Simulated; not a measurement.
# Sm2Sb: a trial structure relaxed, part 2 of 3

Where does this trial cell of Sm2Sb go when cell and atoms are let free?

DFT PBE, scalar-relativistic, plane waves, PAW; 4f electrons in the core of a trivalent norm-conserving potential.

## Step 3: Final relaxation

The input, input.yaml:

```yaml
crystal:
  lattice:
    - [0.0, 4.42050762, 4.42050762]
    - [4.42050762, 0.0, 4.42050762]
    - [4.42050762, 4.42050762, 0.0]
  atoms:
    - { symbol: Sm, position: [0.125, 0.125, 0.125] }
    - { symbol: Sm, position: [0.625, 0.125, 0.125] }
    - { symbol: Sm, position: [0.125, 0.125, 0.625] }
    - { symbol: Sm, position: [0.125, 0.625, 0.125] }
    - { symbol: Sb, position: [0.5, 0.5, 0.5] }
    - { symbol: Sb, position: [0.75, 0.75, 0.75] }
basis:
  ecutwfc: 690
kpoints:
  mp_grid: { grid: [8, 8, 8] }
hamiltonian:
  xc: pbe
  pseudopotentials:
    kind: paw
    paw: { Sm: "pseudopotentials/pbe/nc/lanthanide_3plus/Sm.nc.paw" }
scf:
  occupations: { method: gaussian, width: 0.1 }
output:
  forces: true
  stress: true
  eigenvalues: true
  write_density: true
  write_potential: true
  elf: true
  volumetric_format: npy
relax:
  adjacent_minimum: "off"
  f_tol: 0.01
  max_steps: 80
  cell: { stress_tol: 0.05 }
```

Launch:

```
$ dft run input.yaml --threads 1 --pin off --max-ram 2560MiB --backend cpu --events-out ev --progress --plain --runs-dir out
```

What it wrote:

```text
Warning: RAYON_NUM_THREADS=1 ignored (pool sized by the plan → 1); use --threads N
Sm: read from a norm-conserving record beside PAW files; such a site has no one-centre terms, and under a hybrid no exact exchange with its core (scaled_semilocal), whatever hamiltonian.pseudopotentials.frozen_core_exchange says
Engine: dft, aarch64-unknown-linux-gnu
Pseudopotentials: kind: paw
Pseudopotential: Sm, nc, valence charge 11, recommended cutoff 680.284656 eV (normal), <dir>
Pseudopotential: Sb, paw, valence charge 15, recommended cutoff 420 eV (normal), Sb.paw
Functional definition: PBE
  parameter kappa = 0.804
  parameter beta = 0.06672455060314922
  exchange = pbe_x(kappa = kappa, mu = beta*pi^2/3)
  correlation = pbe_c(beta = beta)
Crystal: 6 atoms, lattice volume = 172.761 Å³
Basis set: ecut = 690 eV, 7119 PW (Γ), exchange–correlation on 108×108×108 points (8 copies of the dense FFT grid, shifted against one another)
Bands: 45, of which v1, the nominal top of the filled ones, is band 37 counted from 1 (36 counted from 0)
Symmetry: 48 space group operations
Space group: Fd-3m (ITA 227), of the structure as read, at distance tolerance 5.6e-5 Å
k-points: 29 of 512
Non-local potential: Sm, projectors of the file, l = 0: 2, l = 1: 2, l = 2: 2, l = 3: 1
Non-local potential: Sb, projectors of the file, l = 0: 2, l = 1: 2, l = 2: 2, l = 3: 2
PAW form: soft (Blöchl's): semilocal exchange-correlation on the pseudo side does not see the compensation charge
PAW one-centre angular grid: Sb, 590 points (default); XC on 64 Gauss nodes
Initial density: superposition of atomic densities (chi_scale 0.1, normalization cell, long waves kept (reshape's long-wave potential 0.00 eV rms))
Initial wavefunctions: pseudopotential atomic-orbital guess
Functional: x = pbe(κ = 0.804, μ = 0.2195149727645171), c = pbe(β = 0.06672455060314922)
SCF iter   1: F=—  HF=-17342.073198 eV  |F-HF|=—  |Δ(HF+E_count)|=         —  Δρ=7.90e-2  dr2=5.56e1  ethr=3.10e-3  ⟨swp⟩=7.3  Hψ=5783  notcnv=0
preconditioner: auto → Kerker (q_TF=auto, 2.369 Å⁻¹)  [metal: Δε(μ)=0.066 eV  Ē_g=3.793 eV  σ=0.100 eV  W_gap=0.35  n_scr=50 (ndim 8)  ℏωp=13.3 eV  f_vac=0.000  D(μ)=5.13/eV (n_scr^D=26)]
SCF iter   2: F=—  HF=-17333.378324 eV  |F-HF|=—  |Δ(HF+E_count)|=    8.69e0  Δρ=3.91e-2  dr2=1.42e1  ethr=3.10e-3  ⟨swp⟩=4.1  Hψ=3131  notcnv=0  defer=53
SCF iter   3: F=—  HF=-17330.646101 eV  |F-HF|=—  |Δ(HF+E_count)|=    2.73e0  Δρ=7.42e-3  dr2=1.10e-1  ethr=3.10e-3  ⟨swp⟩=5.4  Hψ=2789  notcnv=0  defer=50
SCF iter   4: F=—  HF=-17330.632670 eV  |F-HF|=—  |Δ(HF+E_count)|=   1.34e-2  Δρ=3.05e-3  dr2=2.24e-2  ethr=1.48e-4  ⟨swp⟩=2.3  Hψ=1997  notcnv=0  defer=43
SCF iter   5: F=—  HF=-17330.630094 eV  |F-HF|=—  |Δ(HF+E_count)|=   2.58e-3  Δρ=4.77e-4  dr2=5.63e-4  ethr=3.02e-5  ⟨swp⟩=2.1  Hψ=1867  notcnv=0  defer=42
SCF iter   6: F=—  HF=-17330.630057 eV  |F-HF|=—  |Δ(HF+E_count)|=   3.60e-5  Δρ=9.75e-5  dr2=1.98e-5  ethr=7.61e-7  ⟨swp⟩=2.4  Hψ=2195  notcnv=0  defer=42
SCF iter   7: F=—  HF=-17330.630000 eV  |F-HF|=—  |Δ(HF+E_count)|=   5.73e-5  Δρ=1.78e-5  dr2=6.51e-7  ethr=2.67e-8  ⟨swp⟩=2.1  Hψ=1988  notcnv=0  defer=42
SCF iter   8: F=-17330.630000 eV  HF=-17330.630000 eV  |F-HF|=7.71e-10  |Δ(HF+E_count)|=   6.85e-8  Δρ=4.13e-6  dr2=2.26e-8  ethr=1.35e-10  ⟨swp⟩=25.5  Hψ=13855  notcnv=0
the search or the solves at the SCF's close seem to have found levels that the self-consistency loop had missed (the run counts 2). By its estimate they hold under 1e-12 electrons; where the run keeps them, the occupations were computed again with them
SCF 1 converged in 8 iterations: F = -17330.630000 eV  dr2 = 2.26e-8
relax step   1: F+E_penalty+E_count = -17330.63000028 eV  Δ(F+E_penalty+E_count) = +0.000e0 eV  max|allowed force component| = 1.465e-17 eV/Å  Δτ_max = 0.0000 Å  P = +1.260 GPa  Ω = 172.761 Å³  (8 SCF iters, dr2 threshold 1.00e-7 eV, accepted)
Crystal: 6 atoms, lattice volume = 178.373 Å³
Basis set: ecut = 690 eV, 7391 PW (Γ), exchange–correlation on 108×108×108 points (8 copies of the dense FFT grid, shifted against one another)
Initial density: handed on by an earlier stage of this run
Initial wavefunctions: those handed on with the density
iter 1 solved again at ethr=1.39e-4 eV; its pass at ethr=3.10e-3 eV (dr2=1.03e-1 eV) is discarded
SCF iter   1: F=—  HF=-17330.672118 eV  |F-HF|=—  |Δ(HF+E_count)|=         —  Δρ=3.31e-3  dr2=1.04e-1  ethr=1.39e-4  ⟨swp⟩=1.3  Hψ=7691  notcnv=0
preconditioner: auto → Kerker (q_TF=auto, 2.356 Å⁻¹)  [metal: Δε(μ)=0.023 eV  Ē_g=4.496 eV  σ=0.100 eV  W_gap=0.13  n_scr=50 (ndim 8)  ℏωp=13.0 eV  f_vac=0.000  D(μ)=5.16/eV (n_scr^D=26)]
SCF iter   2: F=—  HF=-17330.656194 eV  |F-HF|=—  |Δ(HF+E_count)|=   1.59e-2  Δρ=1.87e-3  dr2=3.38e-2  ethr=1.39e-4  ⟨swp⟩=2.0  Hψ=1515  notcnv=0
SCF iter   3: F=—  HF=-17330.648684 eV  |F-HF|=—  |Δ(HF+E_count)|=   7.51e-3  Δρ=4.04e-4  dr2=3.52e-4  ethr=4.56e-5  ⟨swp⟩=2.0  Hψ=1834  notcnv=0
SCF iter   4: F=—  HF=-17330.648649 eV  |F-HF|=—  |Δ(HF+E_count)|=   3.46e-5  Δρ=1.53e-4  dr2=7.44e-5  ethr=4.75e-7  ⟨swp⟩=2.2  Hψ=1976  notcnv=0
SCF iter   5: F=—  HF=-17330.648642 eV  |F-HF|=—  |Δ(HF+E_count)|=   7.27e-6  Δρ=2.84e-5  dr2=3.32e-6  ethr=1.01e-7  ⟨swp⟩=2.2  Hψ=1919  notcnv=0
SCF iter   6: F=-17330.648641 eV  HF=-17330.648642 eV  |F-HF|=2.48e-7  |Δ(HF+E_count)|=   4.46e-7  Δρ=7.77e-6  dr2=3.24e-7  ethr=8.11e-10  ⟨swp⟩=16.6  Hψ=12631  notcnv=0
SCF 2 converged in 6 iterations: F = -17330.648641 eV  dr2 = 3.24e-7
  Residual-converged pass: ⟨swp⟩=1.0  Hψ=1422  notcnv=0  max |occ|·‖R‖ = 7.0e-9 eV (tolerance 1.0e-8 eV)  dr2=3.24e-7  dr2_onsite=5.34e-9  max |Δocc| = 2.3e-10
relax step   2: F+E_penalty+E_count = -17330.64864127 eV  Δ(F+E_penalty+E_count) = -1.864e-2 eV  max|allowed force component| = 1.542e-17 eV/Å  Δτ_max = 0.0000 Å  P = -0.155 GPa  Ω = 178.373 Å³  energy of the carried Pulay correction = -6.978e-5 eV  (6 SCF iters, dr2 threshold 6.00e-7 eV, accepted)
Crystal: 6 atoms, lattice volume = 177.742 Å³
iter 1 solved again at ethr=1.59e-6 eV; its pass at ethr=3.10e-3 eV (dr2=1.17e-3 eV) is discarded
SCF iter   1: F=—  HF=-17330.649308 eV  |F-HF|=—  |Δ(HF+E_count)|=         —  Δρ=3.74e-4  dr2=1.32e-3  ethr=1.59e-6  ⟨swp⟩=2.8  Hψ=6928  notcnv=0
preconditioner: auto → Kerker (q_TF=auto, 2.358 Å⁻¹)  [metal: Δε(μ)=0.013 eV  Ē_g=4.442 eV  σ=0.100 eV  W_gap=0.08  n_scr=50 (ndim 8)  ℏωp=13.1 eV  f_vac=0.000  D(μ)=5.23/eV (n_scr^D=26)]
SCF iter   2: F=—  HF=-17330.649107 eV  |F-HF|=—  |Δ(HF+E_count)|=   2.00e-4  Δρ=2.07e-4  dr2=4.10e-4  ethr=1.59e-6  ⟨swp⟩=1.6  Hψ=1340  notcnv=0
SCF iter   3: F=—  HF=-17330.649024 eV  |F-HF|=—  |Δ(HF+E_count)|=   8.35e-5  Δρ=4.44e-5  dr2=4.34e-6  ethr=5.55e-7  ⟨swp⟩=2.0  Hψ=1659  notcnv=0
SCF iter   4: F=—  HF=-17330.648966 eV  |F-HF|=—  |Δ(HF+E_count)|=   5.83e-5  Δρ=1.63e-5  dr2=8.58e-7  ethr=5.87e-9  ⟨swp⟩=2.2  Hψ=1943  notcnv=0
SCF iter   5: F=-17330.648965 eV  HF=-17330.648965 eV  |F-HF|=2.83e-8  |Δ(HF+E_count)|=   1.05e-7  Δρ=3.06e-6  dr2=4.01e-8  ethr=8.09e-11  ⟨swp⟩=11.2  Hψ=11715  notcnv=0
SCF 3 converged in 5 iterations: F = -17330.648965 eV  dr2 = 4.01e-8
relax step   3: F+E_penalty+E_count = -17330.64896547 eV  Δ(F+E_penalty+E_count) = -3.242e-4 eV  max|allowed force component| = 6.264e-18 eV/Å  Δτ_max = 0.0000 Å  P = -0.006 GPa  Ω = 177.742 Å³  energy of the carried Pulay correction = -6.204e-5 eV  (5 SCF iters, dr2 threshold 5.98e-8 eV, accepted)
Basis set: ecut = 690 eV, 7391 PW (Γ), exchange–correlation on 120×120×120 points (8 copies of the dense FFT grid, shifted against one another)
Initial wavefunctions: pseudopotential atomic-orbital guess (no wavefunctions were taken with the density)
iter 1 solved again at ethr=1.87e-7 eV; its pass at ethr=3.10e-3 eV (dr2=1.38e-4 eV) is discarded
SCF iter   1: F=—  HF=-17330.649133 eV  |F-HF|=—  |Δ(HF+E_count)|=         —  Δρ=1.18e-5  dr2=5.23e-8  ethr=1.87e-7  ⟨swp⟩=4.9  Hψ=10171  notcnv=0
eigensolver tolerance schedule: the retry pair's looser diagonalisation over-reported the residual by 2644.23 of it (diagonalisation noise at 0.19 of the residual, at the tolerance the schedule requests for it); recorded, not acted on — ethr = c·dr2/N_el stays at c = 1.0e-1
preconditioner: auto → Kerker (q_TF=auto, 2.358 Å⁻¹)  [metal: Δε(μ)=0.017 eV  Ē_g=4.448 eV  σ=0.100 eV  W_gap=0.10  n_scr=50 (ndim 8)  ℏωp=13.1 eV  f_vac=0.000  D(μ)=5.22/eV (n_scr^D=26)]
SCF iter   2: F=—  HF=-17330.649077 eV  |F-HF|=—  |Δ(HF+E_count)|=   5.60e-5  Δρ=6.23e-6  dr2=1.88e-8  ethr=7.07e-11  ⟨swp⟩=3.6  Hψ=3513  notcnv=0
SCF iter   3: F=—  HF=-17330.649077 eV  |F-HF|=—  |Δ(HF+E_count)|=   3.58e-8  Δρ=9.70e-7  dr2=1.69e-9  ethr=2.54e-11  ⟨swp⟩=2.7  Hψ=2432  notcnv=0
SCF iter   4: F=—  HF=-17330.649077 eV  |F-HF|=—  |Δ(HF+E_count)|=  2.00e-10  Δρ=5.61e-7  dr2=2.86e-10  ethr=2.28e-12  ⟨swp⟩=2.1  Hψ=1905  notcnv=0
SCF iter   5: F=-17330.649077 eV  HF=-17330.649077 eV  |F-HF|=2.55e-11  |Δ(HF+E_count)|=  1.53e-10  Δρ=1.68e-7  dr2=3.04e-11  ethr=1.00e-12  ⟨swp⟩=13.0  Hψ=8261  notcnv=0
SCF 4 converged in 5 iterations: F = -17330.649077 eV  dr2 = 3.04e-11
relax step   4: F+E_penalty+E_count = -17330.64907662 eV  Δ(F+E_penalty+E_count) = -1.111e-4 eV  max|allowed force component| = 9.252e-18 eV/Å  Δτ_max = 0.0000 Å  P = -0.003 GPa  Ω = 177.742 Å³  stress off target by 2.58e-3 GPa  SCF on the basis re-selected at this cell (its energy is not comparable with the rows above)  (5 SCF iters)
basis re-selected at this cell: Δ(F+E_penalty+E_count) = -1.111e-4 eV, ΔP = +0.004 GPa vs the last step (what re-selecting the basis moved, of the pressure what is left beyond the Pulay correction that the steps carried, after the strain that the cell walked since its last selection, with what the two solves' SCF thresholds leave and, on support functions, any second-order correction that the steps lacked; it is no measure of the basis error at this ecutwfc). The dense FFT grid was sized anew with the basis: this SCF ran on 60×60×60 points, the steps before it on 54×54×54, so part of this shift can come from that change (see relax.cell in the input reference). This SCF's stress stands 2.58e-3 GPa from its target on what of the cell is left free (relax.cell.stress_tol is 5.00e-2 GPa) and its largest allowed force component is 9.25e-18 eV/Å (relax.f_tol is 1.00e-2 eV/Å): within both
SCF converged after 5 iterations
Free energy (F): -17330.649077 eV
Harris-Foulkes:  -17330.649077 eV  (|F-HF|=2.55e-11)
Internal energy: -17330.622986 eV  (E = F + TS)
E sigma→0 (E₀):  -17330.636032 eV
Entropy (-TS):   -0.026090 eV (-4.348 meV/atom)
Fermi energy:    11.574070 eV
--- Per-component energies (eV) ---
  E_band       = -606.372919
  E_kinetic    = 1463.851097
  E_local      = -4866.275016  (includes V_loc(G=0)·N_el)
  E_nonlocal   = 856.812519
  E_hartree    = 1938.254197
  E_xc         = -1367.208639
  E_vxc        = -945.368537  (∫ρ·V_xc dr)
  E_paw        = -9152.322797  (= ΣΔE_a)
  E_vpaw       = -991.900958  (= ΣTr[D̂ρ^β])
  E_aug_tail   = -0.000000  (compensation charges beyond the density's cutoff)
  E_ewald      = -6203.734348
  E_smearing   = -0.026090  (= −TS)
  E_closure    = 0.000000  (closes the sum)
  Σ components = -17330.649077   (vs F -17330.649077, Δ=0.00e0)
--- Forces (eV/Å), atoms counted from 1 ---
  atom   1  Sm    -0.00000000     0.00000000     0.00000000
  atom   2  Sm    -0.00000000     0.00000000     0.00000000
  atom   3  Sm    -0.00000000     0.00000000    -0.00000000
  atom   4  Sm    -0.00000000     0.00000000     0.00000000
  atom   5  Sb     0.00000000     0.00000000    -0.00000000
  atom   6  Sb     0.00000000    -0.00000000     0.00000000
  max |Σ_I F_I| component: 1.39e-17 eV/Å
--- Stress (GPa, compression-positive) ---
       -0.002582      -0.000000      -0.000000
       -0.000000      -0.002582      -0.000000
       -0.000000      -0.000000      -0.002582
  P = ⅓ Tr σ = -0.0026 GPa (-0.026 kbar)
--- Band table (eV; the first three rows and the last of 29) ---
  k-point 0: bands = ["-29.7422", "-29.4321", "-29.4321", "-29.4321", "-17.0426", "-17.0426", "-17.0397", "-17.0397", "-17.0397", "-17.0368", "-17.0368", "-17.0313", "-17.0313", "-17.0313", "-10.5858", "-9.6291", "-9.6291", "-9.6291", "-9.3135", "-9.3135", "-8.4790", "-8.4790", "-8.4790", "-8.1637", "-8.1637", "-8.1637", "1.8681", "3.8156", "8.1933", "8.1933", "8.1933", "8.2047", "10.0731", "10.0731", "10.0731", "10.7716", "10.7716", "10.7716", "11.4130", "11.4130", "12.4800", "15.2988", "15.2988", "15.2988", "15.3207"]
  k-point 1: bands = ["-29.7338", "-29.4412", "-29.4321", "-29.4321", "-17.0425", "-17.0425", "-17.0398", "-17.0398", "-17.0396", "-17.0370", "-17.0370", "-17.0314", "-17.0312", "-17.0312", "-10.5360", "-9.6159", "-9.6051", "-9.6051", "-9.3020", "-9.3020", "-8.5124", "-8.5124", "-8.4789", "-8.2538", "-8.1752", "-8.1752", "1.9359", "3.7191", "8.2676", "8.2676", "8.3365", "8.4257", "9.7480", "10.0769", "10.0769", "10.7596", "10.8045", "10.8045", "11.5460", "11.5460", "12.9918", "14.3501", "14.3501", "15.1394", "15.3590"]
  k-point 2: bands = ["-29.7108", "-29.4658", "-29.4322", "-29.4322", "-17.0421", "-17.0421", "-17.0400", "-17.0400", "-17.0394", "-17.0374", "-17.0374", "-17.0316", "-17.0308", "-17.0308", "-10.4074", "-9.5642", "-9.5495", "-9.5495", "-9.2556", "-9.2556", "-8.6159", "-8.6159", "-8.4989", "-8.4787", "-8.1964", "-8.1964", "2.1201", "3.4921", "8.4079", "8.4684", "8.4684", "8.9132", "9.5733", "10.0604", "10.0604", "10.8778", "10.8778", "11.0233", "11.9648", "11.9648", "13.4744", "13.4744", "13.5948", "14.5559", "14.8854"]
  k-point 28: bands = ["-29.5901", "-29.5901", "-29.4324", "-29.4324", "-17.0415", "-17.0415", "-17.0398", "-17.0398", "-17.0390", "-17.0390", "-17.0353", "-17.0353", "-17.0299", "-17.0299", "-9.7575", "-9.7575", "-9.3575", "-9.3575", "-9.0410", "-9.0410", "-9.0223", "-9.0223", "-8.6677", "-8.6677", "-8.3743", "-8.3743", "2.8365", "2.8365", "8.1072", "8.1072", "9.6063", "9.6063", "10.6652", "10.6652", "10.8484", "10.8484", "11.4558", "11.4558", "12.5223", "12.5223", "12.9071", "12.9071", "13.3702", "13.3702", "13.8915"]
--- Relaxed structure (3 steps of the walk, 3 accepted, 1 SCFs on fresh bases) ---
  F+E_penalty+E_count = -17330.64907662 eV   max|allowed force component| = 9.252e-18 eV/Å   (the final SCF, on the basis selected at the relaxed cell)
  cell:  # Å, volume = 177.7416 Å³
    - [4.916237859864104e-34, 4.4625836897575795, 4.4625836897575795]
    - [4.462583689757578, -3.980759400699679e-34, 4.4625836897575795]
    - [4.462583689757578, 4.4625836897575795, -1.3574389556385907e-34]
  atoms:
    - { symbol: Sm, position: [0.125, 0.125, 0.125] }
    - { symbol: Sm, position: [0.625, 0.125, 0.125] }
    - { symbol: Sm, position: [0.12499999999999989, 0.1250000000000001, 0.6250000000000001] }
    - { symbol: Sm, position: [0.12499999999999989, 0.6250000000000001, 0.1250000000000001] }
    - { symbol: Sb, position: [0.5, 0.5, 0.5] }
    - { symbol: Sb, position: [0.7499999999999997, 0.7500000000000001, 0.7500000000000001] }
```

Wall time 2.6 min (1 thread of Arm Neoverse V1, shared host); peak memory 0.74 GiB.

Step by step:

```csv
step,E - E(step 1) (eV/cell),largest force component (eV/Å),pressure (GPa),volume (Å³)
1,0.0000,0.0000,1.26,172.76
2,-0.0186,0.0000,-0.15,178.37
3,-0.0190,0.0000,-0.01,177.74
4,-0.0191,0.0000,0.00,177.74
```

Step 1 is the start. Step 4 repeats the geometry before it on a plane-wave basis chosen anew for that cell, so its energy need not be comparable with the rows above.

Lengths and angles in the start's conventional setting:

|  | before | after | change |
| --- | --- | --- | --- |
| a (Å) | 8.841 | 8.925 | +1.0 % |
| b (Å) | 8.841 | 8.925 | +1.0 % |
| c (Å) | 8.841 | 8.925 | +1.0 % |
| volume (Å³/atom) | 28.79 | 29.62 | +2.9 % |
| shortest distance (Å) | 3.126 | 3.156 | +1.0 % |
| space group (0.01 Å) | Fd-3m | Fd-3m | same |

The run keeps the 48 symmetry operations of the start, so it could not have lowered the symmetry.

Axes a, b and c in the maps are those of this run's conventional cell (a, b, c = 8.925, 8.925, 8.925 Å).

Density in a lattice plane of the grid's cell (edges 8.93 and 8.93 Å, at 0.125 of the third edge), which holds Sm.

Ten even steps from ' ' (0.07 e/Å³) to '@' (2.15 e/Å³):
```
                        ....          --##@@##--
..                                  ..##@@--%%##
..                                  ..##@@--@@##
          ....                        --%%@@%%::
          ......            ......      ......  
            ....          ::%%@@%%--            
                        ..##@@--@@##..          
                        ..##%%--@@##..          
..                        --##@@##--          ..
....            ......      ......            ..
....          --##@@##--                        
            ..##@@--%%##..                      
            ..##@@--@@##..                      
              --%%@@%%::          ....          
    ......      ......            ......        
  ::%%@@%%--                        ....        
..##@@--@@##..                                  
..##%%--@@##..                                  
  --##@@##--          ....                      
    ......            ......            ......  
```
Columns run along the first of these edges and rows up along the second, over one cell in 24 and 20 even steps from the bottom left corner. Atoms in the plane (fractional): Sm at (0.12, 0.12), Sm at (0.63, 0.62), Sm at (0.38, 0.38), Sm at (0.88, 0.88).

ELF in the same plane.

Ten even steps from ' ' (0.07) to '@' (0.85):
```
::................--++++++**##**--  ..**@@@@@@**
--..--====++==::....::==**####**--  --@@**..**@@
--  --**####**==::....::==++++==--..==@@**  **@@
    --**##**++++++--................::**@@@@@@##
    --++**++==++**++--      --==--::..::--==--  
......--==++++**##**--    ##@@@@@@**::..........
==::....::==**####**--  --@@**  **@@==..--==++++
**==::....::==++====--..--@@**..**@@--  --**####
++++++--................::**@@@@@@**..  --**##**
==++**++--      ::==--......--==::      --++**++
++**##**--  ..**@@@@@@**::................--++++
**####**--  --@@**..**@@--..--====++==::....::==
==++++==--..==@@**  **@@--  --**####**==::....::
............::**@@@@@@##    --**##**++++++--....
    --==--::..::--==--      --++**++==++**++--  
  ##@@@@@@**::................--==++++**##**--  
--@@**  **@@==..--==++++==::....::==**####**--  
--@@**..**@@--  --**####**==::....::==++====--..
::**@@@@@@**..  --**##**++++++--................
....--==::      --++**++==++**++--      ::==--..
```
Columns run along the first of these edges and rows up along the second, over one cell in 24 and 20 even steps from the bottom left corner. Atoms in the plane (fractional): Sm at (0.12, 0.12), Sm at (0.63, 0.62), Sm at (0.38, 0.38), Sm at (0.88, 0.88).

Both are smooth fields of the valence electrons: close to the nuclei they are not physical.

Maxima of ELF outside the ion cores: 0.68 beside Sb, off the lines to its neighbours, 1.5 Å from Sb; 0.45 between the atoms, 1.9 Å from Sm.

(Part 2 of 3 ends here.)
